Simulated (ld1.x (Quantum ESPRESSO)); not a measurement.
**Pseudopotential generation for vanadium: PAW, PBEsol**

Task: generate the file, and judge it by its errors in other configurations, its logarithmic derivatives, its ghosts and its cutoff.

The numbers are computed with ld1.x (Quantum ESPRESSO) 7.5 (PBEsol, scalar-relativistic, spin-unpolarised reference atom).

**1. Starting point**

The settings as typed:

```
element                 : vanadium (V, Z = 23)
type                    : PAW
frozen core             : [Ne]
valence charge          : 13
reference configuration : 3s2 3p6 3d3 4s2 4p0
partial waves           : 3s (bound): rcut 1.44, rcutus 1.60 bohr; 4s (bound): rcut 1.44, rcutus 1.60 bohr; 3p (bound): rcut 2.26, rcutus 2.48 bohr; 4p (bound, empty): rcut 2.26, rcutus 2.48 bohr; 3d (bound): rcut 1.16, rcutus 1.60 bohr; 3d channel at 0.4 Ry: rcut 1.16, rcutus 1.60 bohr
local potential         : all-electron potential smoothed inside 1.32 bohr (lloc = -1)
core correction         : Bessel-smoothed model core inside 0.70 bohr
augmentation charge     : BG, radius 1.32 bohr
```

The nodes and maxima of the atom's own shells, from an earlier all-electron run, set the scale for the radii.

All-electron outer shells of the reference configuration (PBEsol, scalar-relativistic, ld1.x):

```tsv
shell	level (eV)	outermost node (bohr)	outermost maximum (bohr)
2s	-601.89	0.09	0.26
2p	-502.79	–	0.21
3s	-70.03	0.38	0.82
3p	-43.95	0.35	0.84
3d	-5.18	–	0.90
4s	-4.72	1.17	2.76
4p	-1.43	1.30	3.63
```

**2. Generating the potential**

V.in

```
 &input
   title='V', zed=23., rel=1, dft='PBESOL', iswitch=3,
   config='[Ar] 3d3 4s2 4p0',
   nld=3, rlderiv=2.70, eminld=-7.0, emaxld=5.0, deld=0.02
 /
 &inputp
   pseudotype=3, lpaw=.true., tm=.true., lloc=-1, rcloc=1.32,
   nlcc=.true., new_core_ps=.true., rcore=0.70,
   which_augfun='BG', rmatch_augfun=1.32,
   file_pseudopw='V.UPF', file_wfcaegen='ae.wfc', file_wfcncgen='nc.wfc', file_beta='beta', file_chi='chi', file_wfcusgen='us.wfc'
 /
6
3S  1  0   2.00   0.00  1.44  1.60  0.0
4S  2  0   2.00   0.00  1.44  1.60  0.0
3P  2  1   6.00   0.00  2.26  2.48  0.0
4P  3  1   0.00   0.00  2.26  2.48  0.0
3D  3  2   3.00   0.00  1.16  1.60  0.0
3D  3  2   0.00   0.40  1.16  1.60  0.0
 &test
   configts(1)='3s2 3p6 3d3 4s2 4p0'
 /
```

The run is started by

```
$ ld1.x < V.in > V.out
```

What the program wrote to V.out (without the banner and most projector matrices):

```text
     Program LD1 v.7.5
     --------------------------- All-electron run ----------------------------

     V
     scalar relativistic calculation

     atomic number is 23.00
     dft =PBESOL   lsd =0 sic =0 latt =0  beta=0.20 tr2=1.0E-14
     Exchange-correlation= PBESOL
                           (   1   4  10   8   0   0   0)
     mesh =1181 r(mesh) = 100.93793 a.u. xmin = -7.00 dx = 0.01250
     1 Ry =  13.60569312 eV, c = 137.03599908

     n l     nl                  e(Ry)          e(Ha)          e(eV)
     1 0     1S 1( 2.00)      -393.8337      -196.9169     -5358.3810
     2 0     2S 1( 2.00)       -44.2380       -22.1190      -601.8891
     2 1     2P 1( 6.00)       -36.9544       -18.4772      -502.7899
     3 0     3S 1( 2.00)        -5.1474        -2.5737       -70.0346
     3 1     3P 1( 6.00)        -3.2300        -1.6150       -43.9468
     3 2     3D 1( 3.00)        -0.3810        -0.1905        -5.1837
     4 0     4S 1( 2.00)        -0.3466        -0.1733        -4.7157
     4 1     4P 1( 0.00)        -0.1048        -0.0524        -1.4254

     final scf error:  4.9E-15 reached in  28 iterations

     Etot =   -1895.971570 Ry,    -947.985785 Ha,  -25796.007356 eV

     Ekin =    1913.287696 Ry,     956.643848 Ha,   26031.605244 eV
     Encl =   -4514.877961 Ry,   -2257.438980 Ha,  -61428.044020 eV
     Eh   =     793.754128 Ry,     396.877064 Ha,   10799.575083 eV
     Exc  =     -88.135434 Ry,     -44.067717 Ha,   -1199.143662 eV

     normalization and overlap integrals

     s(1S/1S) =  1.000000  <r> =   0.0665  <r2> =    0.0059  r(max) =   0.0435
     s(2S/2S) =  1.000000  <r> =   0.3085  <r2> =    0.1125  r(max) =   0.2565
     s(2P/2P) =  1.000000  <r> =   0.2743  <r2> =    0.0927  r(max) =   0.2074
     s(3S/3S) =  1.000000  <r> =   0.9493  <r2> =    1.0402  r(max) =   0.8204
     s(3P/3P) =  1.000000  <r> =   1.0173  <r2> =    1.2210  r(max) =   0.8411
     s(3D/3D) =  1.000000  <r> =   1.4493  <r2> =    2.8542  r(max) =   0.8954
     s(4S/4S) =  1.000000  <r> =   3.3373  <r2> =   12.8724  r(max) =   2.7580
     s(4P/4P) =  1.000000  <r> =   4.6680  <r2> =   25.8837  r(max) =   3.6310

     ------------------------ End of All-electron run ------------------------

     --------------------- Generating PAW atomic setup --------------------

      Generating local potential from pseudized AE potential:
      Matching radius rcloc =   1.3200

      Local pseudo, rcloc= 1.336 Estimated cut-off energy=    13.85 Ry

      Computing core charge for nlcc:

       r > 0.71 : true rho core
      Core charge pseudized with two Bessel functions
      Integrated core pseudo-charge :   2.24
      Wfc-us  3S rcutus= 1.591  Estimated cut-off energy=    21.45 Ry
      Wfc-us  4S rcutus= 1.591  Estimated cut-off energy=    43.90 Ry
      Wfc-us  3P rcutus= 2.496  Estimated cut-off energy=    14.38 Ry
      Wfc-us  4P rcutus= 2.496  Estimated cut-off energy=    11.21 Ry
      Wfc-us  3D rcutus= 1.591  Estimated cut-off energy=    45.29 Ry
      Wfc-us  3D rcutus= 1.591  Estimated cut-off energy=    51.05 Ry

     Required augmentation: BG   radius:    1.320000
     Message from routine us2paw:
     WARNING: using Bloechl style augmentation functions is not a good idea, as analytical overlap are not implemented in pwscf: use BESSEL or GAUSS instead.
     Message from routine us2paw:
     WARNING: using Bloechl style augmentation functions is not a good idea, as analytical overlap are not implemented in pwscf: use BESSEL or GAUSS instead.
     Message from routine us2paw:
     WARNING: using Bloechl style augmentation functions is not a good idea, as analytical overlap are not implemented in pwscf: use BESSEL or GAUSS instead.
     Message from routine us2paw:
     WARNING: using Bloechl style augmentation functions is not a good idea, as analytical overlap are not implemented in pwscf: use BESSEL or GAUSS instead.
     [... 1 repeated line left out ...]
     WARNING: using Bloechl style augmentation functions is not a good idea, as analytical overlap are not implemented in pwscf: use BESSEL or GAUSS instead.
     [... 1 repeated line left out ...]
     WARNING: using Bloechl style augmentation functions is not a good idea, as analytical overlap are not implemented in pwscf: use BESSEL or GAUSS instead.
     [... 1 repeated line left out ...]
     WARNING: using Bloechl style augmentation functions is not a good idea, as analytical overlap are not implemented in pwscf: use BESSEL or GAUSS instead.
     [... 1 repeated line left out ...]
     WARNING: using Bloechl style augmentation functions is not a good idea, as analytical overlap are not implemented in pwscf: use BESSEL or GAUSS instead.
     [... 1 repeated line left out ...]
     WARNING: using Bloechl style augmentation functions is not a good idea, as analytical overlap are not implemented in pwscf: use BESSEL or GAUSS instead.
     [... 1 repeated line left out ...]
     WARNING: using Bloechl style augmentation functions is not a good idea, as analytical overlap are not implemented in pwscf: use BESSEL or GAUSS instead.
     [... 1 repeated line left out ...]
     WARNING: using Bloechl style augmentation functions is not a good idea, as analytical overlap are not implemented in pwscf: use BESSEL or GAUSS instead.
     [... 1 repeated line left out ...]
     WARNING: using Bloechl style augmentation functions is not a good idea, as analytical overlap are not implemented in pwscf: use BESSEL or GAUSS instead.
     [... 1 repeated line left out ...]
     WARNING: using Bloechl style augmentation functions is not a good idea, as analytical overlap are not implemented in pwscf: use BESSEL or GAUSS instead.
     [... 1 repeated line left out ...]
     WARNING: using Bloechl style augmentation functions is not a good idea, as analytical overlap are not implemented in pwscf: use BESSEL or GAUSS instead.
     [... 1 repeated line left out ...]
     WARNING: using Bloechl style augmentation functions is not a good idea, as analytical overlap are not implemented in pwscf: use BESSEL or GAUSS instead.
     [... 1 repeated line left out ...]
     WARNING: using Bloechl style augmentation functions is not a good idea, as analytical overlap are not implemented in pwscf: use BESSEL or GAUSS instead.
     [... 1 repeated line left out ...]
     WARNING: using Bloechl style augmentation functions is not a good idea, as analytical overlap are not implemented in pwscf: use BESSEL or GAUSS instead.
     [... 1 repeated line left out ...]
     WARNING: using Bloechl style augmentation functions is not a good idea, as analytical overlap are not implemented in pwscf: use BESSEL or GAUSS instead.
     [... 1 repeated line left out ...]
     WARNING: using Bloechl style augmentation functions is not a good idea, as analytical overlap are not implemented in pwscf: use BESSEL or GAUSS instead.
     [... 1 repeated line left out ...]
     WARNING: using Bloechl style augmentation functions is not a good idea, as analytical overlap are not implemented in pwscf: use BESSEL or GAUSS instead.
     [... 1 repeated line left out ...]
     WARNING: using Bloechl style augmentation functions is not a good idea, as analytical overlap are not implemented in pwscf: use BESSEL or GAUSS instead.
     [... 1 repeated line left out ...]
     WARNING: using Bloechl style augmentation functions is not a good idea, as analytical overlap are not implemented in pwscf: use BESSEL or GAUSS instead.
     [... 1 repeated line left out ...]
     WARNING: using Bloechl style augmentation functions is not a good idea, as analytical overlap are not implemented in pwscf: use BESSEL or GAUSS instead.
     [... 1 repeated line left out ...]
     WARNING: using Bloechl style augmentation functions is not a good idea, as analytical overlap are not implemented in pwscf: use BESSEL or GAUSS instead.
     [... 1 repeated line left out ...]
     WARNING: using Bloechl style augmentation functions is not a good idea, as analytical overlap are not implemented in pwscf: use BESSEL or GAUSS instead.
     Gaussians generated with zeta:    17.361111

     Estimated PAW energy = -211.342320 Ryd

     The PAW screened D coefficients
     4.93269     2.91431     0.00000     0.00000     0.00000     0.00000
     2.91431     1.21681     0.00000     0.00000     0.00000     0.00000
     0.00000     0.00000    -2.82597    -0.25335     0.00000     0.00000
     0.00000     0.00000    -0.25335     0.08590     0.00000     0.00000
     0.00000     0.00000     0.00000     0.00000    -0.88582    -0.53267
     0.00000     0.00000     0.00000     0.00000    -0.53267    -0.30858

     The PAW descreened D coefficients (US)
     0.74763    -2.95803     0.00000     0.00000     0.00000     0.00000
    -2.95803    -2.22263     0.00000     0.00000     0.00000     0.00000
     0.00000     0.00000    29.39374     5.05204     0.00000     0.00000
     0.00000     0.00000     5.05204     0.26899     0.00000     0.00000
     0.00000     0.00000     0.00000     0.00000     9.08930     6.42013
     0.00000     0.00000     0.00000     0.00000     6.42013     4.53315

     ------------------- End of pseudopotential generation -------------------

     [... the all-electron block is printed once more ...]


     Computing logarithmic derivative in   2.70682

       Warning: n=3, l=1 expected 1 nodes, found 0
       Setting wfc to zero for this iteration
       (This warning will only be printed once per wavefunction)

       Zero norm: self consistency problem; state:  5 (l=  1, j=0.0)
     Computing logarithmic derivative in   2.70682
     Computing the partial wave expansion
     R is outside the sphere for l=    0 j= 0.00
     R is outside the sphere for l=    0 j= 0.00
     R is outside the sphere for l=    1 j= 0.00
     R is outside the sphere for l=    1 j= 0.00
     R is outside the sphere for l=    2 j= 0.00
     R is outside the sphere for l=    2 j= 0.00

     ---------------------- Testing the pseudopotential ----------------------

     V
     scalar relativistic calculation

     atomic number is 23.00   valence charge is 13.00
     dft = SLA  PW   PSX  PSC   lsd =0 sic =0 latt =0  beta=0.20 tr2=1.0E-14
     mesh =1181 r(mesh) = 100.93793 xmin = -7.00 dx = 0.01250

     n l     nl             e AE (Ry)        e PS (Ry)    De AE-PS (Ry)
     1 0     3S   1( 2.00)       -5.14744       -5.14742       -0.00002
     2 1     3P   1( 6.00)       -3.23003       -3.22998       -0.00005
     3 2     3D   1( 3.00)       -0.38100       -0.38097       -0.00002
     2 0     4S   1( 2.00)       -0.34660       -0.34659       -0.00000
     3 1     4P   1( 0.00)       -0.10476       -0.10476        0.00000

     eps = 4.7E-16  iter =  8

     Etot =   -1895.971570 Ry,    -947.985785 Ha,  -25796.007356 eV
     Etotps =  -211.342313 Ry,    -105.671157 Ha,   -2875.458659 eV

     Ekin =     166.521159 Ry,      83.260580 Ha,    2265.635793 eV
     Encl =    -406.166512 Ry,    -203.083256 Ha,   -5526.176923 eV
     Ehrt =     116.438619 Ry,      58.219309 Ha,    1584.228114 eV
     Ecxc =     -88.135579 Ry,     -44.067790 Ha,   -1199.145643 eV
     (Ecc =      -5.229515 Ry,      -2.614757 Ha,     -71.151174 eV)

     ---------------------- End of pseudopotential test ----------------------
```

It took 1.9 s on 1 thread of Neoverse-V2, shared host. (Generation and the later configuration tests together.)

Partial waves on a coarse radial grid (AE all-electron, PS pseudo):

```csv
r (bohr),3s AE,3s PS
0.124,-0.3022,0.3214
0.248,-0.5583,0.6165
0.372,-0.0383,0.8624
0.496,0.5519,1.0424
0.620,0.9451,1.1478
0.744,1.1210,1.1786
0.868,1.1371,1.1429
0.992,1.0584,1.0554
1.116,0.9338,0.9340
1.240,0.7952,0.7975
1.364,0.6606,0.6621
1.488,0.5389,0.5392
1.612,0.4337,0.4337
1.736,0.3456,0.3456
1.860,0.2732,0.2732
1.984,0.2146,0.2146
2.108,0.1678,0.1678
2.232,0.1307,0.1307
2.356,0.1015,0.1015
2.480,0.0786,0.0786
2.604,0.0607,0.0607
2.728,0.0468,0.0468
2.852,0.0360,0.0360
2.976,0.0277,0.0277
3.100,0.0213,0.0213
3.224,0.0163,0.0163
```

(Continued in part 2 of 2.)
